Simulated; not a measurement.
# BaS3: the cost of one run

Method: DFT PBE, scalar-relativistic, plane waves, PAW.

## Step 1: The system as given

Symmetry: Pm-3m, No. 221, cubic system. The conventional cell has a = 4.654 Å, b = 4.654 Å, c = 4.654 Å, α = 90.00°, β = 90.00°, γ = 90.00°. Around Ba (site symmetry m-3m) lie 12 S at 3.29 Å. S (site symmetry 4/mmm) has 4 Ba at 3.29 Å and 8 S at 3.29 Å as nearest neighbours.

Structure file:

```xyz
4
Lattice="4.6542 0.0000 0.0000 0.0000 4.6542 0.0000 0.0000 0.0000 4.6542" Properties=species:S:1:pos:R:3 pbc="T T T"
Ba    0.0000    0.0000    0.0000
S     0.0000    2.3271    2.3271
S     2.3271    0.0000    2.3271
S     2.3271    2.3271    0.0000
```

This is candidate A: Cu3Au (L1_2) type (Pm-3m, No. 221).

(A quick probe on a coarse mesh, which set the mesh and smearing, is not shown.)

## Step 3: Full relaxation (candidate A)

Input file input.yaml:

```yaml
crystal:
  lattice:
    - [4.6542484816, 0.0, 0.0]
    - [0.0, 4.6542484816, 0.0]
    - [0.0, 0.0, 4.6542484816]
  atoms:
    - { symbol: Ba, position: [0.0, 0.0, 0.0] }
    - { symbol: S, position: [0.0, 0.5, 0.5] }
    - { symbol: S, position: [0.5, 0.0, 0.5] }
    - { symbol: S, position: [0.5, 0.5, 0.0] }
basis:
  ecutwfc: 420
kpoints:
  mp_grid: { grid: [10, 10, 10] }
hamiltonian:
  xc: pbe
scf:
  occupations: { method: gaussian, width: 0.1 }
output:
  forces: true
  stress: true
  eigenvalues: true
  write_density: true
  write_potential: true
  elf: true
  volumetric_format: npy
relax:
  adjacent_minimum: "off"
  f_tol: 0.01
  max_steps: 80
  cell: { stress_tol: 0.05 }
```

The run is started by

```bash
$ dft run input.yaml --threads 1 --pin off --max-ram 2560MiB --backend cpu --events-out ev --progress --plain --runs-dir out
```

**Question.** How long does this run take on 1 thread of Intel Xeon 6975P-C (Granite Rapids), shared host, and how much memory does it need?

About 10 s, with a peak of 0.46 GiB.
